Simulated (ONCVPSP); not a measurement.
# Copper: generating and testing an ONCV potential

Do these settings give a usable potential? It is generated, then checked for transferability, scattering, ghosts and hardness.

The numbers are computed with ONCVPSP 4.0.1.1 (patched build) (PBE, scalar-relativistic, spin-unpolarised reference atom).

## Step 1: The design

Typed settings, in words:

```
element                 : copper (Cu, Z = 29)
type                    : optimised norm-conserving Vanderbilt (ONCV)
frozen core             : [Ne]
valence charge          : 19
reference configuration : 3s2 3p6 3d10 4s1
partial waves           : 3s+4s: rc 1.30 bohr, ncon 3, nbas 7, qcut 10.7 1/bohr, 2 projectors; 3p: rc 0.90 bohr, ncon 4, nbas 7, qcut 14.5 1/bohr, 2 projectors, debl 1.9 Ha; 3d: rc 1.20 bohr, ncon 3, nbas 8, qcut 14 1/bohr, 1 projector; f scattering state at 0.37 Ha: rc 1.30 bohr, ncon 3, nbas 6, qcut 8.1 1/bohr, 3 projectors, debl 1.3 Ha
local potential         : polynomial inside 0.65 bohr (lpopt 5, dvloc0 -1 Ha)
core correction         : not asked for
```

The outer shells as boxes (Hund's rule for the drawing; the calculation is spin-unpolarised):

```
[Ne] core
3s [↑↓]
3p [↑↓][↑↓][↑↓]
3d [↑↓][↑↓][↑↓][↑↓][↑↓]
4s [↑ ]
```

The nodes and maxima of the atom's own shells, from an earlier all-electron run, set the scale for the radii.

All-electron outer shells of the reference configuration (PBE, scalar-relativistic, ld1.x):

```json
{"shell": "2p", "level (eV)": "-916.98", "outermost node (bohr)": "–", "outermost maximum (bohr)": "0.16"}
{"shell": "3s", "level (eV)": "-114.70", "outermost node (bohr)": "0.29", "outermost maximum (bohr)": "0.61"}
{"shell": "3p", "level (eV)": "-72.14", "outermost node (bohr)": "0.26", "outermost maximum (bohr)": "0.62"}
{"shell": "3d", "level (eV)": "-5.04", "outermost node (bohr)": "–", "outermost maximum (bohr)": "0.60"}
{"shell": "4s", "level (eV)": "-4.61", "outermost node (bohr)": "0.89", "outermost maximum (bohr)": "2.27"}
{"shell": "4p", "level (eV)": "-0.70", "outermost node (bohr)": "0.97", "outermost maximum (bohr)": "3.65"}
```

## Step 2: Generation

The input, Cu.dat:

```
# ATOM AND REFERENCE CONFIGURATION
# atsym  z   nc   nv     iexc    psfile
  Cu 29.00    3    4        4      upf
#
#   n    l    f
    1    0    2.00
    2    0    2.00
    2    1    6.00
    3    0    2.00
    3    1    6.00
    3    2   10.00
    4    0    1.00
#
# PSEUDOPOTENTIAL AND OPTIMIZATION
# lmax
    3
#
#   l,   rc,      ep,       ncon, nbas, qcut
    0    1.30    0.00    3    7   10.70
    1    0.90    0.00    4    7   14.50
    2    1.20    0.00    3    8   14.00
    3    1.30    0.37    3    6    8.10
#
# LOCAL POTENTIAL
# lloc, lpopt,  rc(5),   dvloc0
    4    5    0.65   -1.00
#
# VANDERBILT-KLEINMAN-BYLANDER PROJECTORs
# l, nproj, debl
    0    2    3.40
    1    2    1.90
    2    1    0.60
    3    3    1.30
#
# MODEL CORE CHARGE
# icmod, fcfact, rcfact
    0    0.00    0.00
#
# LOG DERIVATIVE ANALYSIS
# epsh1, epsh2, depsh
   -6.00    5.00    0.04
#
# OUTPUT GRID
# rlmax, drl
    6.00    0.01
#
# TEST CONFIGURATIONS
# ncnf
    4
# nvcnf
#   n    l    f
    4
    3    0    2.00
    3    1    6.00
    3    2   10.00
    4    0    0.00
#
    4
    3    0    2.00
    3    1    6.00
    3    2    9.00
    4    0    0.00
#
    4
    3    0    2.00
    3    1    6.00
    3    2    8.00
    4    0    0.00
#
    4
    3    0    2.00
    3    1    6.00
    3    2    9.00
    4    0    1.00
#
```

Run with:

```console
$ oncvpsp.x < Cu.dat > Cu.out
```

The output, Cu.out (without the consistency checks and plot data):

```text
ONCVPSP  (Optimized Norm-Conservinng Vanderbilt PSeudopotential)
scalar-relativistic version 4.0.1.1, modified

#   n    l    f        energy (Ha)
    1    0    2.00    -3.2527452E+02
    2    0    2.00    -3.9045224E+01
    2    1    6.00    -3.3698282E+01
    3    0    2.00    -4.2152924E+00
    3    1    6.00    -2.6512387E+00
    3    2   10.00    -1.8516466E-01
    4    0    1.00    -1.6941097E-01

Reference configufation results
  iterations    31
  all-electron total energy (Ha)   -1.65484922D+03

Begin loop to  construct optimized pseudo wave functions
and semi-local pseudopoentials for all angular momenta

Calculating optimized projector #   1

 for l=   0

    Fraction of norm inside rc  0.968939
    Optimizing pswf for qcut=  10.69 a_B^-1,  ecut=  57.13 Ha
    Residual kinetic energy error=  1.51D-07 Ha

    Energy error per electron        Cutoff
         Ha          eV             Ha
         0.01000     0.27211       13.31
         0.00100     0.02721       32.47
         0.00010     0.00272       40.93
         0.00001     0.00027       47.10

Calculating optimized projector #   2

 for l=   0

    Fraction of norm inside rc  0.041929
    Optimizing pswf for qcut=  10.69 a_B^-1,  ecut=  57.13 Ha
    Residual kinetic energy error=  5.48D-08 Ha

    Energy error per electron        Cutoff
         Ha          eV             Ha
         0.01000     0.27211        8.71
         0.00100     0.02721       24.28
         0.00010     0.00272       36.45
         0.00001     0.00027       44.65

WARNING wellstate: negative energy specified for n= 4 l=  1
WARNING scattering state with energy  0.25000000
WARNING will be used for the first projector

   Wellstate for l =  1  n =  4
     eigenvalue =   0.2500
     asymptotic potential =   0.7500
     half-point radius =  3.5631

Calculating optimized projector #   1

 for l=   1

    Fraction of norm inside rc  0.732111
    Optimizing pswf for qcut=  14.51 a_B^-1,  ecut= 105.30 Ha
    Residual kinetic energy error=  1.51D-06 Ha

    Energy error per electron        Cutoff
         Ha          eV             Ha
         0.01000     0.27211       33.98
         0.00100     0.02721       44.10
         0.00010     0.00272       79.84
         0.00001     0.00027       94.50

Calculating optimized projector #   2

 for l=   1

    Fraction of norm inside rc  0.032931
    Optimizing pswf for qcut=  14.51 a_B^-1,  ecut= 105.30 Ha
    Residual kinetic energy error=  3.20D-07 Ha

    Energy error per electron        Cutoff
         Ha          eV             Ha
         0.01000     0.27211       24.92
         0.00100     0.02721       34.74
         0.00010     0.00272       47.97
         0.00001     0.00027       84.56

Calculating optimized projector #   1

 for l=   2

    Fraction of norm inside rc  0.704872
    Optimizing pswf for qcut=  14.00 a_B^-1,  ecut=  97.95 Ha
    Residual kinetic energy error=  1.27D-05 Ha

    Energy error per electron        Cutoff
         Ha          eV             Ha
         0.01000     0.27211       60.34
         0.00100     0.02721       71.97
         0.00010     0.00272       81.56
         0.00001     0.00027      165.79

   Wellstate for l =  3  n =  4
     eigenvalue =   0.3700
     asymptotic potential =   0.8700
     half-point radius =  8.7858

   Wellstate for l =  3  n =  5
     eigenvalue =   1.6700
     asymptotic potential =   2.1700
     half-point radius =  4.6853

   Wellstate for l =  3  n =  6
     eigenvalue =   2.9700
     asymptotic potential =   3.4700
     half-point radius =  4.3393

Calculating optimized projector #   1

 for l=   3

    Fraction of norm inside rc  0.000129
    Optimizing pswf for qcut=   8.09 a_B^-1,  ecut=  32.72 Ha
    Residual kinetic energy error=  8.19D-08 Ha

    Energy error per electron        Cutoff
         Ha          eV             Ha
         0.01000     0.27211        0.86
         0.00100     0.02721        1.68
         0.00010     0.00272        5.04
         0.00001     0.00027       13.78

Calculating optimized projector #   2

 for l=   3

    Fraction of norm inside rc  0.014260
    Optimizing pswf for qcut=   8.09 a_B^-1,  ecut=  32.72 Ha
    Residual kinetic energy error=  2.10D-05 Ha

    Energy error per electron        Cutoff
         Ha          eV             Ha
         0.01000     0.27211        7.27
         0.00100     0.02721       17.50
         0.00010     0.00272       27.33
         0.00001     0.00027       35.30

Calculating optimized projector #   3

 for l=   3

    Fraction of norm inside rc  0.046350
    Optimizing pswf for qcut=   8.09 a_B^-1,  ecut=  32.72 Ha
    Residual kinetic energy error=  1.89D-04 Ha

    Energy error per electron        Cutoff
         Ha          eV             Ha
         0.01000     0.27211       15.50
         0.00100     0.02721       26.34
         0.00010     0.00272       34.84
         0.00001     0.00027       57.75

Construct Vanderbilt / Kleinmman-Bylander projectors

B matrix Hermiticity error, ll=   0
   1   2    4.1711E-04

  Orthonormal projector coefficients  2.2413E+01  2.8047E+00

B matrix Hermiticity error, ll=   1
   1   2    3.4706E-04

  Orthonormal projector coefficients  1.5046E+01  2.3806E+00

B matrix Hermiticity error, ll=   3
   1   2    2.6997E-07
   1   3   -1.1871E-06
   2   3    7.4925E-06

  Orthonormal projector coefficients  5.7741E+01 -1.3068E+01 -3.1258E+00

Pseudoatom total energy -194.798573

Diagnostic tests using Vanderbilt-Kleinman-Bylander pseudopotentials
  1 or more projectors used as specified by nproj input data

   l    rcore       rmatch      e in        delta e   norm test  slope test

   0   1.3049077   1.3445275  -4.2152924   0.0000070   1.0002382   1.0002126
   0   1.3049077   1.3445275  -0.1694110   0.0000047   1.0000427   1.0000271

   1   0.9005441   0.9278866  -2.6512387  -0.0000374   1.0002103   1.0002609
   1   0.9005441   0.9278866   0.2500000   0.0000370   1.0004704   1.0004704

   2   1.2000741   1.2365110  -0.1851647  -0.0000156   0.9999971   0.9999857

   3   1.3049077   1.3445275   0.3700000  -0.0001006   1.0000572   1.0000572
   3   1.3049077   1.3445275   1.6700000  -0.0000624   1.0000785   1.0000785
   3   1.3049077   1.3445275   2.9700000   0.0000027   1.0001141   1.0001141

 Testing for bound ghosts
   n   l    E NL Schr. Eq   E Basis Diag.   E Cutoff

   1   0       -4.215285       -4.215273    111.89
   2   0       -0.169406       -0.029228    111.89

   2   1       -2.651276       -2.649990    274.27

   3   2       -0.185180       -0.175226    179.20

 Testing for highly-localized positive-energy ghosts
       l    <radius>/rc     E Basis Diag.   E Cutoff

       0        0.955910       12.913962    111.89  WARNING - GHOST(+)

       3        0.341218      101.030950    170.97  WARNING - GHOST(+)

Test configuration 0

   n   l     f        eae           eps        diff
   1   0  2.0000 -325.27451999
   2   0  2.0000  -39.04522397
   2   1  6.0000  -33.69828223
   3   0  2.0000   -4.21529237   -4.21528536    7.01D-06
   3   1  6.0000   -2.65123870   -2.65127611   -3.74D-05
   3   2 10.0000   -0.18516466   -0.18518029   -1.56D-05
   4   0  1.0000   -0.16941097   -0.16940622    4.75D-06

    Total energies and differences
      AE_ref= -1.65484922D+03  AE_tst= -1.65484922D+03  dif=  0.00D+00
      PS_ref= -1.94798573D+02  PS_tst= -1.94798573D+02  dif=  3.98D-13
      PSP excitation error= -3.98D-13

Test configuration 1

   n   l     f        eae           eps        diff
   1   0  2.0000 -325.59186900
   2   0  2.0000  -39.35290449
   2   1  6.0000  -34.00678728
   3   0  2.0000   -4.53200588   -4.53104295    9.63D-04
   3   1  6.0000   -2.96913099   -2.96856696    5.64D-04
   3   2 10.0000   -0.50194273   -0.50194493   -2.19D-06

    Total energies and differences
      AE_ref= -1.65484922D+03  AE_tst= -1.65454971D+03  dif=  3.00D-01
      PS_ref= -1.94798573D+02  PS_tst= -1.94499177D+02  dif=  2.99D-01
      PSP excitation error=  1.17D-04

Test configuration 2

   n   l     f        eae           eps        diff
   1   0  2.0000 -326.21755518
   2   0  2.0000  -39.99094519
   2   1  6.0000  -34.64342349
   3   0  2.0000   -5.15541721   -5.15662515   -1.21D-03
   3   1  6.0000   -3.58743895   -3.58853337   -1.09D-03
   3   2  9.0000   -1.08881248   -1.08936382   -5.51D-04

    Total energies and differences
      AE_ref= -1.65484922D+03  AE_tst= -1.65376575D+03  dif=  1.08D+00
      PS_ref= -1.94798573D+02  PS_tst= -1.93714887D+02  dif=  1.08D+00
      PSP excitation error= -2.17D-04

Test configuration 3

psatom: WARNING lschvkbb convergence error n,l,iter=   3   2   3
ea(ii),et,emin,emax -1.851803E-01 -2.036983E-01 -2.036983E-01 -2.036983E-01
run_config: WARNING for fully non-local PS atom, stg. 1
 WARNING no output for configuration 4

Test configuration 4

   n   l     f        eae           eps        diff
   1   0  2.0000 -325.81263456
   2   0  2.0000  -39.59730067
   2   1  6.0000  -34.24885343
   3   0  2.0000   -4.75494132   -4.75645628   -1.51D-03
   3   1  6.0000   -3.18662909   -3.18780461   -1.18D-03
   3   2  9.0000   -0.69298089   -0.69315387   -1.73D-04
   4   0  1.0000   -0.49961358   -0.49973731   -1.24D-04

    Total energies and differences
      AE_ref= -1.65484922D+03  AE_tst= -1.65442365D+03  dif=  4.26D-01
      PS_ref= -1.94798573D+02  PS_tst= -1.94372939D+02  dif=  4.26D-01
      PSP excitation error= -6.32D-05
```

Wall time 3.5 s (1 thread of Neoverse-V2, shared host).

The projector energies used in the p channel were -2.651, 0.250 Ha; the program set a typed value aside.

Partial waves on a coarse radial grid (AE all-electron, PS pseudo):

```
r (bohr)    3p AE   3p PS
   0.065  -0.4461  0.0365
   0.130  -0.6512  0.1408
   0.195  -0.4224  0.3001
   0.260  -0.0003  0.4947
   0.325   0.4303  0.7006
   0.390   0.7813  0.8934
   0.455   1.0274  1.0524
   0.520   1.1735  1.1638
   0.585   1.2370  1.2216
   0.650   1.2393  1.2292
   0.715   1.1995  1.1952
   0.780   1.1328  1.1316
   0.845   1.0507  1.0504
   0.910   0.9615  0.9613
   0.975   0.8708  0.8706
   1.040   0.7823  0.7821
   1.105   0.6983  0.6982
   1.170   0.6202  0.6201
   1.235   0.5485  0.5484
   1.300   0.4835  0.4834
   1.365   0.4250  0.4249
   1.430   0.3727  0.3726
   1.495   0.3262  0.3261
   1.560   0.2850  0.2850
   1.625   0.2487  0.2486
   1.690   0.2167  0.2166
```

## Step 3: The configuration tests of the same run

1 test gave no usable energy difference (3s2 3p6 3d8 4s0).

Energies count from the reference configuration 3s2 3p6 3d10 4s1; the error is all-electron less pseudo.

```csv
valence configuration,charge,ΔE all-electron (eV),error AE − PS (meV)
3s2 3p6 3d10 4s0,+1,8.150,+3.2
3s2 3p6 3d9 4s0,+2,29.483,-5.9
3s2 3p6 3d9 4s1,+1,11.580,-1.7
```

## Step 4: Scattering by logarithmic derivatives

Taken from the files of the generation run. The phase is arctan(r·R′/R) of the radial function R, unwrapped, with energies in Ha. A pole is an energy at which the radial function vanishes at the test radius. The pseudo phase is shifted by a multiple of π to meet the all-electron one at the reference energy. Levels narrower than the energy grid can be missing from the poles. The last column is the largest difference on the grid between −0.5 and +0.5 Ha.

| channel | radius (bohr) | reference (Ha) | poles AE | poles PS | window around the reference with phases within 0.05 rad (Ha) | largest difference near zero (rad) |
| --- | --- | --- | --- | --- | --- | --- |
| s | 1.32 | -0.17 | -3.81 | -3.81 | the whole range | 0.000 |
| p | 0.91 | -2.65 | 0.94 | 0.94 | the whole range | 0.000 |
| d | 1.21 | -0.19 | 0.91 | 0.94 | below 2.7 | 0.003 |
| f | 1.32 | 0.37 | none | none | the whole range | 0.000 |

Phases (rad) along the scan:

```
E (Ha)    d AE    d PS    f AE    f PS
 -5.96   1.261   1.262   1.344   1.344
 -5.40   1.239   1.241   1.335   1.335
 -4.84   1.213   1.215   1.324   1.324
 -4.28   1.180   1.182   1.312   1.312
 -3.72   1.136   1.138   1.298   1.298
 -3.16   1.074   1.078   1.282   1.282
 -2.60   0.980   0.986   1.263   1.263
 -2.04   0.820   0.828   1.240   1.240
 -1.48   0.496   0.507   1.213   1.213
 -0.92  -0.195  -0.187   1.179   1.179
 -0.36  -0.952  -0.952   1.136   1.136
  0.20  -1.335  -1.334   1.080   1.080
  0.76  -1.531  -1.526   1.001   1.001
  1.32  -1.660  -1.649   0.888   0.888
  1.88  -1.767  -1.746   0.714   0.714
  2.44  -1.876  -1.839   0.435   0.435
  3.00  -2.010  -1.942   0.013   0.013
  3.56  -2.201  -2.073  -0.465  -0.465
  4.12  -2.512  -2.259  -0.835  -0.835
  4.68  -3.013  -2.547  -1.071  -1.071
```

## Step 5: Plane-wave cutoff and ghosts

From the same output: the cutoffs (Ha) at which the residual kinetic energy of the hardest occupied pseudo-wave falls to 1 and 0.1 mHa per electron are 72 Ha and 82 Ha.

The program's own ghost test: no bound ghost flagged; GHOST(+) flagged for s at 351.4 eV, f at 2749.2 eV.

Cutoff (Ha) at which the first wave of each channel reaches a given error (Ha per electron):

```
  error     s     p      d     f
1.0e-02  13.3  34.0   60.3   0.9
3.2e-03  26.5  38.2   66.7   1.1
1.0e-03  32.5  44.1   72.0   1.7
3.2e-04  36.8  69.6   76.9   2.8
1.0e-04  40.9  79.8   81.6   5.0
3.2e-05  44.2  88.0   87.2   8.8
1.0e-05  47.1  94.5  165.8  13.8
```

## Step 6: Summary of results

```
                                                quantity                                            value
  cutoffs for 1 and 0.1 mHa per electron, occupied waves                                  72 Ha and 82 Ha
                                            bound ghosts                                       none found
                                          GHOST(+) flags                        s at 351 eV, f at 2749 eV
                            largest test error (AE − PS)  -5.9 meV, for 3s2 3p6 3d9 4s0 (1 test unsolved)
largest phase difference near zero energy, channels read                                        0.003 rad
                 projector energies reset by the program                              p: -2.651, 0.250 Ha
```

The worst unpolarised test, 3s2 3p6 3d9 4s0, is off by 5.9 meV on 29.5 eV; by total energies transferability rates as good where solved. Of the tests 1 gave no usable energy difference, which is a warning in itself. It counts as very hard, with 72 Ha needed at the looser tolerance. At the looser tolerance the 3d wave is the slowest; 3p needs 44 Ha. No bound ghost shows below the valence levels. Near zero energy the phases of the channels with partial waves agree within 0.003 rad. The program also flags highly localised states, GHOST(+) (s, f). These are tests on the free atom; a crystal test is still owed.
